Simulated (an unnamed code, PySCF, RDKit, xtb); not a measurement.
# Solving C2HBS, step by step, part 2 of 2

Given the formula C2HBS and nothing else, which arrangement of the atoms is the most stable in the gas at 298.15 K, and what are its properties?

xtb, the unnamed code and PySCF; isolated molecules. The steps go on from the part before.

## (11) c691a at CCSD(T)/def2-TZVPP

Input file input.yaml:

```yaml
crystal:
  periodic: [false, false, false]
  atoms:
    - {symbol: C, position_ang: [0.000000, 0.000000, -0.048689]}
    - {symbol: C, position_ang: [0.000000, 0.000000, 1.228516]}
    - {symbol: B, position_ang: [0.000000, 0.000000, -1.398667]}
    - {symbol: S, position_ang: [0.000000, 0.000000, 2.783569]}
    - {symbol: H, position_ang: [0.000000, 0.000000, -2.564728]}
basis:
  gaussian: {orbitals: def2-TZVPP}
magnetization: {spin_polarized: false}
correlation: {method: ccsd_t, frozen_orbitals: {B: 1, C: 1, S: 5, H: 0}}
```

Command:

```
dft run input.yaml --threads 2 --pin off --max-ram 4350MiB --events-out events.jsonl --progress --plain --runs-dir runs
```

Output, cut to the lines that bear on the results:

```text
Warning: RAYON_NUM_THREADS=2 ignored (pool sized by the plan → 2); use --threads N
Functional definition: HF
  name "HF"
[...]
902 factors; integrals over basis functions are off by at most 1.3e-3 eV
[...]
mean field -13564.70537322 eV, -498.4937279781 hartree, gradient 2.6e-6 eV, S^2 0.000000; 0 other end points of the search recorded, 0 dependent functions left out; unrestricted orbitals would lower it
8 core orbitals not correlated: weight in the atoms' cores, before any rotation towards them, 1.000 or more for the frozen orbitals, at most 0.000 for the correlated occupied ones
reference -13564.70537322 eV, -498.4937279781 hartree; 9, 9 occupied and 132, 132 virtual orbitals, 902 factors
second order -15.32198765 eV of doubles, -0.00000000 eV of singles
cycle   1  -14.85648562 eV  change    4.7e-1 eV  update   1.5e-1
[...]
cycle  10  -15.57066481 eV  change   -7.3e-6 eV  update   1.3e-5
perturbative correction -1.11076811 eV, -0.0408199752 hartree
Total energy: -13581.38680614 eV, -499.1067593310 hartree
```

Wall time 4.8 s (2 threads of Arm Neoverse V1, shared host); peak memory 0.57 GiB.

For c691a, c805ar the log finds that unrestricted Hartree-Fock orbitals lie lower, a sign to watch the closed-shell reference there.

## (12) Putting it together

Energies in kcal/mol from c433a; G adds the thermal terms to the CCSD(T)/def2-TZVPP energy. The columns left of the relaxed level are at the tight-binding geometries, except for labels with r, relaxed at the screening level.

| label | SMILES | spin | r2SCAN-D4/def2-SVP | B3LYP-D4/def2-TZVP | HF/def2-TZVPP | MP2/def2-TZVPP | CCSD(T)/def2-TZVPP | G | share at equilibrium | T1 |
| --- | --- | --- | --- | --- | --- | --- | --- | --- | --- | --- |
| c433a | C#CB=S | singlet | 0.0 | 0.0 | 0.0 | 0.0 | 0.0 | 0.0 | 100.0 % | 0.018 |
| c691a | B=C=C=S | singlet | 24.4 | 24.6 | 37.1 | 29.2 | 31.6 | 30.9 | < 0.1 % | 0.023 |
| c805ar | C1=C2SB12 | singlet | 52.3 | 58.9 | 67.9 | 54.7 | 55.3 | 53.9 | < 0.1 % | 0.020 |

Lowest found: c433a, `C#CB=S`, a singlet of point group C∞v. Bond lengths: C1–C2 1.207 Å, C1–B3 1.465 Å, B3–S4 1.607 Å, C2–H5 1.064 Å. Angles: C2–C1–B3 180.0°, C1–B3–S4 180.0°, C1–C2–H5 180.0°.

```xyz
5

C     0.0000    0.0000   -0.2120
C     0.0000    0.0000   -1.4189
B     0.0000    0.0000    1.2533
S     0.0000    0.0000    2.8607
H     0.0000    0.0000   -2.4831
```

## (13) Density, orbitals and dipole (PBE0/def2-TZVPD)

Input file input.yaml:

```yaml
crystal:
  periodic: [false, false, false]
  atoms:
    - {symbol: C, position_ang: [0.000000, 0.000000, -0.212045]}
    - {symbol: C, position_ang: [0.000000, 0.000000, -1.418870]}
    - {symbol: B, position_ang: [0.000000, 0.000000, 1.253339]}
    - {symbol: S, position_ang: [0.000000, 0.000000, 2.860705]}
    - {symbol: H, position_ang: [0.000000, 0.000000, -2.483128]}
basis:
  gaussian:
    orbitals: def2-TZVPD
hamiltonian:
  xc: {name: PBE0}
output: {forces: true, orbitals: {seedname: orbitals}}
```

Command:

```
dft run input.yaml --threads 2 --pin off --max-ram 4350MiB --events-out events.jsonl --progress --plain --runs-dir runs
```

Output, cut to the lines that bear on the results:

```text
Warning: RAYON_NUM_THREADS=2 ignored (pool sized by the plan → 2); use --threads N
Functional definition: PBE0
  name "PBE0"
[...]
879 factors; their error is unknown
[...]
mean field -13594.63818438 eV, -499.5937384992 hartree, gradient 5.1e-5 eV, S^2 0.000000; 0 other end points of the search recorded, 0 dependent functions left out
[...]
reference -13594.63822074 eV, -499.5937398355 hartree; 17, 17 occupied and 149, 149 virtual orbitals, 879 factors
Total energy: -13594.63822074 eV, -499.5937398355 hartree
Atom 0 at     0.000000     0.000000    -0.212045 Å, force     0.000000    -0.000000    -0.107954 eV/Å
Atom 1 at     0.000000     0.000000    -1.418870 Å, force    -0.000000    -0.000000     0.085689 eV/Å
Atom 2 at     0.000000     0.000000     1.253339 Å, force     0.000000     0.000000     0.192574 eV/Å
Atom 3 at     0.000000     0.000000     2.860705 Å, force    -0.000000    -0.000000    -0.079202 eV/Å
Atom 4 at     0.000000     0.000000    -2.483128 Å, force    -0.000000     0.000000    -0.091107 eV/Å
Dipole moment:     0.000000    -0.000000    -0.606241 e Å
```

Wall time 2.8 s (2 threads of Arm Neoverse V1, shared host).

## (14) Frequencies after a tight-binding relaxation (GFN2-xTB)

Input file start.xyz:

```xyz
5
c433a
C      0.000000     0.000000    -0.212045
C      0.000000     0.000000    -1.418870
B      0.000000     0.000000     1.253339
S      0.000000     0.000000     2.860705
H      0.000000     0.000000    -2.483128
```

Command:

```
xtb start.xyz --gfn 2 --ohess tight
```

Output, cut to the lines that bear on the results:

```text
* xtb version 6.7.1
[...]
          :  # basis functions                  23          :
[...]
          :  # electrons                        18          :
[...]
          :  Hamiltonian                  GFN2-xTB          :
[...]
          :  net charge                          0          :
          :  unpaired electrons                  0          :
[...]
   *** convergence criteria satisfied after 13 iterations ***
[...]
   *** GEOMETRY OPTIMIZATION CONVERGED AFTER 4 ITERATIONS ***
[...]
   *** convergence criteria satisfied after 3 iterations ***
[...]
         ::                     SUMMARY                     ::
         :::::::::::::::::::::::::::::::::::::::::::::::::::::
         :: total energy              -9.208218112553 Eh    ::
         :: gradient norm              0.000129243245 Eh/a0 ::
         :: HOMO-LUMO gap              3.728388951716 eV    ::
         ::.................................................::
         :: SCC energy                -9.401260668158 Eh    ::
         :: -> isotropic ES            0.025147879721 Eh    ::
         :: -> anisotropic ES         -0.000175770956 Eh    ::
         :: -> anisotropic XC          0.009465166800 Eh    ::
         :: -> dispersion             -0.002586470881 Eh    ::
         :: repulsion energy           0.193042555604 Eh    ::
         :: add. restraining           0.000000000000 Eh    ::
         :: total charge              -0.000000000000 e     ::
         :::::::::::::::::::::::::::::::::::::::::::::::::::::
[...]
         9        2.0000           -0.4067679             -11.0687 (HOMO)
        10                         -0.2697520              -7.3403 (LUMO)
[...]
     #   Z          covCN         q      C6AA      α(0)
     1   6          1.888    -0.076    33.207     9.307
     2   6          1.909    -0.055    32.591     9.220
     3   5          1.810     0.290    35.443    12.542
     4  16          0.904    -0.252   149.840    20.704
     5   1          0.928     0.093     1.850     2.127
[...]
          | TOTAL ENERGY               -9.208218112557 Eh   |
          | TOTAL ENTHALPY             -9.179539068233 Eh   |
          | TOTAL FREE ENERGY          -9.210267457371 Eh   |
          | GRADIENT NORM               0.000129317661 Eh/α |
[...]
```

## (15) Electronic excitations (TD-B3LYP/def2-SVPD)

An in-house driver calls PySCF's response routines at TD-B3LYP/def2-SVPD; it has no typed input.

Output:

```text
coarse grid: 5504 points
cycle   1  E = -499.5603940499  dE =  4.539e-01  |g| = 3.223e-01  |ddm| = 1.354e+01
cycle   2  E = -499.5183036632  dE =  4.209e-02  |g| = 4.846e-01  |ddm| = 2.297e+00
cycle   3  E = -499.5860673242  dE = -6.776e-02  |g| = 1.419e-01  |ddm| = 8.079e-01
cycle   4  E = -499.5926721835  dE = -6.605e-03  |g| = 2.605e-02  |ddm| = 2.339e-01
cycle   5  E = -499.5928110635  dE = -1.389e-04  |g| = 1.637e-02  |ddm| = 5.381e-02
cycle   6  E = -499.5928878419  dE = -7.678e-05  |g| = 5.255e-03  |ddm| = 2.275e-02
cycle   7  E = -499.5928960437  dE = -8.202e-06  |g| = 3.292e-04  |ddm| = 1.114e-02
final grid: 50744 points
cycle   8  E = -499.6510262279  dE = -1.065e-05  |g| = 1.967e-03  |ddm| = 1.884e-01
cycle   9  E = -499.6510253335  dE =  8.944e-07  |g| = 2.608e-03  |ddm| = 1.640e-02
cycle  10  E = -499.6510271850  dE = -1.851e-06  |g| = 8.802e-04  |ddm| = 4.306e-03
cycle  11  E = -499.6510273968  dE = -2.117e-07  |g| = 8.185e-05  |ddm| = 1.010e-03
cycle  12  E = -499.6510273982  dE = -1.483e-09  |g| = 2.148e-05  |ddm| = 1.892e-04
cycle  13  E = -499.6510273984  dE = -1.395e-10  |g| = 8.183e-06  |ddm| = 5.308e-05
converged SCF energy = -499.6510273984

Static polarisability (au): isotropic 60.682, principal 39.736 39.736 102.574

Singlet excitations
state   eV       nm        f      main configurations
  1   4.2852    289.3   0.00000   H->L 0.49, H-1->L+1 0.49
  2   4.4354    279.5   0.00000   H->L+1 0.49, H-1->L 0.49
  3   4.4354    279.5   0.00000   H-1->L+1 0.49, H->L 0.49
  4   5.7914    214.1   0.00000   H-3->L+1 0.44, H-2->L 0.44
  5   5.9649    207.9   0.00000   H-2->L+1 0.48, H-3->L 0.48
  6   5.9649    207.9   0.00000   H-2->L 0.48, H-3->L+1 0.48
  7   6.5487    189.3   0.94868   H-1->L 0.43, H->L+1 0.43
  8   7.1251    174.0   0.02964   H-1->L+2 0.97

Triplet excitations (Tamm-Dancoff, eV): 3.6078 3.8859 3.8859
```

The roots found:

| excited state | energy (eV) | strength |
| --- | --- | --- |
| 1 | 4.285 | 0.0000 |
| 2 | 4.435 | 0.0000 |
| 3 | 4.435 | 0.0000 |
| 4 | 5.791 | 0.0000 |
| 5 | 5.965 | 0.0000 |
| 6 | 5.965 | 0.0000 |
| 7 | 6.549 | 0.9487 |
| 8 | 7.125 | 0.0296 |

## (16) NMR shieldings (GIAO PBE0/pcSseg-1)

An in-house driver calls PySCF's response routines at GIAO PBE0/pcSseg-1; it has no typed input.

Output:

```text
coarse grid: 5504 points
cycle   1  E = -499.4606690001  dE =  4.961e-01  |g| = 3.119e-01  |ddm| = 2.387e+00
cycle   2  E = -499.4282206780  dE =  3.245e-02  |g| = 4.545e-01  |ddm| = 7.265e-01
cycle   3  E = -499.4870144646  dE = -5.879e-02  |g| = 1.155e-01  |ddm| = 4.759e-01
cycle   4  E = -499.4909949462  dE = -3.980e-03  |g| = 2.552e-02  |ddm| = 1.234e-01
cycle   5  E = -499.4911898639  dE = -1.949e-04  |g| = 8.960e-03  |ddm| = 3.121e-02
cycle   6  E = -499.4912062102  dE = -1.635e-05  |g| = 5.424e-03  |ddm| = 1.072e-02
cycle   7  E = -499.4912146161  dE = -8.406e-06  |g| = 8.304e-04  |ddm| = 4.432e-03
final grid: 50744 points
cycle   8  E = -499.5173303220  dE = -2.075e-06  |g| = 6.633e-03  |ddm| = 2.257e-02
cycle   9  E = -499.5172891311  dE =  4.119e-05  |g| = 1.293e-02  |ddm| = 1.857e-02
cycle  10  E = -499.5173434709  dE = -5.434e-05  |g| = 1.344e-03  |ddm| = 1.302e-02
cycle  11  E = -499.5173439431  dE = -4.722e-07  |g| = 4.276e-04  |ddm| = 1.160e-03
cycle  12  E = -499.5173439950  dE = -5.189e-08  |g| = 1.119e-04  |ddm| = 3.682e-04
cycle  13  E = -499.5173439979  dE = -2.941e-09  |g| = 1.396e-05  |ddm| = 7.745e-05
cycle  14  E = -499.5173439980  dE = -6.264e-11  |g| = 2.267e-06  |ddm| = 1.406e-05
converged SCF energy = -499.5173439980

GIAO shielding tensors (ppm)
atom      isotropic    diamagn.    paramagn.     s11        s22        s33       span
  0 C      103.939     254.634    -150.696     12.732     12.732    286.352    273.619
  1 C       95.525     260.400    -164.876      3.266      3.266    280.043    276.777
  2 B       63.427     204.319    -140.893    -17.449    -17.449    225.177    242.626
  3 S      527.374    1059.204    -531.830    261.015    261.015   1060.091    799.076
  4 H       29.929      31.534      -1.605     24.534     24.534     40.719     16.185
```

Isotropic shieldings, averaged over atoms that the bond graph makes equivalent (absolute, not shifts):

| atoms | shielding (ppm) |
| --- | --- |
| C1 | 103.9 |
| C2 | 95.5 |
| B3 | 63.4 |
| S4 | 527.4 |
| H5 | 29.93 |

## (17) The cation at the same geometry (PBE0/def2-TZVPD)

Input file input.yaml:

```yaml
crystal:
  periodic: [false, false, false]
  atoms:
    - symbol: C
      position_ang: [0.000000, 0.000000, -0.212045]
    - symbol: C
      position_ang: [0.000000, 0.000000, -1.418870]
    - symbol: B
      position_ang: [0.000000, 0.000000, 1.253339]
    - symbol: S
      position_ang: [0.000000, 0.000000, 2.860705]
    - symbol: H
      position_ang: [0.000000, 0.000000, -2.483128]
basis:
  gaussian: {orbitals: def2-TZVPD}
total_charge: 1
magnetization: {spin_polarized: true, initial_magnetization: 1}
hamiltonian: {xc: {name: PBE0}}
```

Command:

```
dft run input.yaml --threads 2 --pin off --max-ram 4350MiB --events-out events.jsonl --progress --plain --runs-dir runs
```

Output:

```text
Warning: RAYON_NUM_THREADS=2 ignored (pool sized by the plan → 2); use --threads N
Functional definition: PBE0
  name "PBE0"
  parameter a = 0.25
  parameter kappa = 0.804
  parameter beta = 0.06672455060314922
  exchange = (1 - a)*pbe_x(kappa = kappa, mu = beta*pi^2/3) + a*exact_x
  correlation = pbe_c(beta = beta)
879 factors; their error is unknown
mean field evaluation 1: about -13574.1239 eV, gradient 4.4e1 eV
mean field evaluation 2: about -13529.9066 eV, gradient 8.7e1 eV
mean field evaluation 4: about -13582.3729 eV, gradient 1.9e1 eV
mean field evaluation 8: about -13584.3767 eV, gradient 3.1e-1 eV
mean field evaluation 16: about -13584.4093 eV, gradient 1.4e-3 eV
mean field -13584.40932202 eV, -499.2178347407 hartree, gradient 5.3e-5 eV, S^2 0.773809; 0 other end points of the search recorded, 0 dependent functions left out
reference -13584.40935212 eV, -499.2178358471 hartree; 17, 16 occupied and 149, 150 virtual orbitals, 879 factors
Total energy: -13584.40935212 eV, -499.2178358471 hartree
```

It took 5.4 s on 2 threads of Arm Neoverse V1, shared host.

Difference from the parent: 10.23 eV.

## (18) The anion at the same geometry (PBE0/def2-TZVPD)

Input file input.yaml:

```yaml
basis:
  gaussian:
    orbitals: def2-TZVPD
crystal:
  periodic: [false, false, false]
  atoms:
    - {symbol: C, position_ang: [0.000000, 0.000000, -0.212045]}
    - {symbol: C, position_ang: [0.000000, 0.000000, -1.418870]}
    - {symbol: B, position_ang: [0.000000, 0.000000, 1.253339]}
    - {symbol: S, position_ang: [0.000000, 0.000000, 2.860705]}
    - {symbol: H, position_ang: [0.000000, 0.000000, -2.483128]}
total_charge: -1
magnetization:
  spin_polarized: true
  initial_magnetization: 1
hamiltonian:
  xc: pbe0
scf:
  lower_state_search: "off"
```

Command:

```
dft run input.yaml --threads 2 --pin off --max-ram 4350MiB --events-out events.jsonl --progress --plain --runs-dir runs
```

Output, cut to the lines that bear on the results:

```text
Warning: RAYON_NUM_THREADS=2 ignored (pool sized by the plan → 2); use --threads N
Functional definition: PBE0
  name "PBE0"
[...]
879 factors; their error is unknown
[...]
mean field -13594.81355220 eV, -499.6001831476 hartree, gradient 2.8e-6 eV, S^2 0.758710; 0 other end points of the search recorded, 0 dependent functions left out
reference -13594.81358863 eV, -499.6001844867 hartree; 18, 17 occupied and 148, 149 virtual orbitals, 879 factors
Total energy: -13594.81358863 eV, -499.6001844867 hartree
Checks for a lower state left out: stability, starts, cluster_reference, orbital_swaps, neighbouring_geometries, increment
```

It took 3.3 s on 2 threads of Arm Neoverse V1, shared host.

Parent less the species with the added electron: 0.18 eV.

## (19) The triplet at the same geometry (PBE0/def2-TZVPD)

Input file input.yaml:

```yaml
crystal:
  periodic: [false, false, false]
  atoms:
    - symbol: C
      position_ang: [0.000000, 0.000000, -0.212045]
    - symbol: C
      position_ang: [0.000000, 0.000000, -1.418870]
    - symbol: B
      position_ang: [0.000000, 0.000000, 1.253339]
    - symbol: S
      position_ang: [0.000000, 0.000000, 2.860705]
    - symbol: H
      position_ang: [0.000000, 0.000000, -2.483128]
basis:
  gaussian:
    orbitals: def2-TZVPD
magnetization:
  spin_polarized: true
  initial_magnetization: 2
hamiltonian:
  xc: {name: PBE0}
```

Command:

```
dft run input.yaml --threads 2 --pin off --max-ram 4350MiB --events-out events.jsonl --progress --plain --runs-dir runs
```

Output:

```text
Warning: RAYON_NUM_THREADS=2 ignored (pool sized by the plan → 2); use --threads N
Functional definition: PBE0
  name "PBE0"
  parameter a = 0.25
  parameter kappa = 0.804
  parameter beta = 0.06672455060314922
  exchange = (1 - a)*pbe_x(kappa = kappa, mu = beta*pi^2/3) + a*exact_x
  correlation = pbe_c(beta = beta)
879 factors; their error is unknown
mean field evaluation 1: about -13581.5169 eV, gradient 4.0e1 eV
mean field evaluation 2: about -13510.0119 eV, gradient 9.6e1 eV
mean field evaluation 4: about -13588.4297 eV, gradient 2.0e1 eV
mean field evaluation 8: about -13590.8085 eV, gradient 3.6e-1 eV
mean field evaluation 16: about -13590.8434 eV, gradient 3.6e-3 eV
mean field evaluation 32: about -13590.7809 eV, gradient 1.4e0 eV
mean field -13590.84337233 eV, -499.4542817285 hartree, gradient 2.2e-5 eV, S^2 2.016302; 3 other end points of the search recorded, 0 dependent functions left out
reference -13590.84341173 eV, -499.4542831766 hartree; 18, 16 occupied and 148, 150 virtual orbitals, 879 factors
Total energy: -13590.84341173 eV, -499.4542831766 hartree
```

Run time: 7.8 s. Hardware: 2 threads of Arm Neoverse V1, shared host.

It lies 3.79 eV above the singlet.

## (20) Stability of the closed-shell solution (PBE0/def2-SVP)

Input file geometry.xyz:

```xyz
5
C2HBS
C      0.000000     0.000000    -0.212045
C      0.000000     0.000000    -1.418870
B      0.000000     0.000000     1.253339
S      0.000000     0.000000     2.860705
H      0.000000     0.000000    -2.483128
```

Input file input.py:

```python
from pyscf import gto, dft

molecule = gto.M(
    atom='geometry.xyz',
    max_memory=3100,
    verbose=3,
    spin=0,
    basis='def2-svp',
)

mf = dft.RKS(molecule)
mf.xc = 'pbe0'
mf = mf.density_fit(auxbasis='def2-universal-jkfit')
mf.grids.level = 3
mf.max_cycle = 100
mf.kernel()
if not mf.converged:
    mf = mf.newton().run(mf.mo_coeff, mf.mo_occ)

e_tot = mf.e_tot
print('E = %.10f Eh' % e_tot)
mo_i, mo_e, stable_i, stable_e = mf.stability(internal=True, external=True, return_status=True)
print('stable: internal', stable_i, 'external', stable_e)
```

Command:

```
OMP_NUM_THREADS=2 python input.py
```

Output:

```text
converged SCF energy = -499.348081477041
E = -499.3480814770 Eh
<class 'pyscf.df.df_jk.DFRKS'> wavefunction is stable in the internal stability analysis
<class 'pyscf.df.df_jk.DFRKS'> wavefunction is stable in the real -> complex stability analysis
<class 'pyscf.df.df_jk.DFRKS'> wavefunction is stable in the RHF/RKS -> UHF/UKS stability analysis
stable: internal True external True
```

## (21) Summary of results

The summary covers parts 1 to 2.

| quantity | value |
| --- | --- |
| lowest structure found | C#CB=S, singlet, C∞v |
| next finalist | B=C=C=S, singlet, 30.9 kcal/mol higher in G |
| share at equilibrium, among the finalists | 100.0 % |
| funnel | 45 starts, 25 minima at GFN2-xTB, 8 screening runs, 3 rescued, 3 relaxed, 3 ranked |
| harmonic wavenumbers, lowest and highest (B3LYP-D4/def2-TZVP) | 178 and 3455 cm⁻¹ |
| rotational constants, same geometry | 0.08089 cm⁻¹ |
| dipole moment (PBE0/def2-TZVPD) | 2.91 D |
| HOMO energy (PBE0/def2-TZVPD) | -8.11 eV |
| LUMO energy (PBE0/def2-TZVPD) | -2.05 eV |
| HOMO–LUMO gap (PBE0/def2-TZVPD) | 6.06 eV |
| lowest excitation (TD-B3LYP/def2-SVPD) | 4.29 eV (f = 0.000) |
| lowest triplet excitation, same level, Tamm-Dancoff | 3.61 eV |
| vertical ionisation energy | 10.23 eV |
| vertical electron affinity | 0.18 eV |
| vertical triplet less singlet | +3.79 eV |

`C#CB=S` comes out lowest. The margin of 30.9 kcal/mol over the next finalist is beyond the usual error of the last level; it says nothing of structures that weren't ranked. r2SCAN-D4/def2-SVP, B3LYP-D4/def2-TZVP, HF/def2-TZVPP and MP2/def2-TZVPP already put its bonding pattern lowest among the structures in one piece. A large T1 diagnostic among the finalists warns that one reference determinant may not suffice. It concerns: the finalist B=C=C=S (singlet); the finalist C1=C2SB12 (singlet). The search is not exhaustive (a finite list of starts, one conformer a finalist), so a lower isomer can't be ruled out.
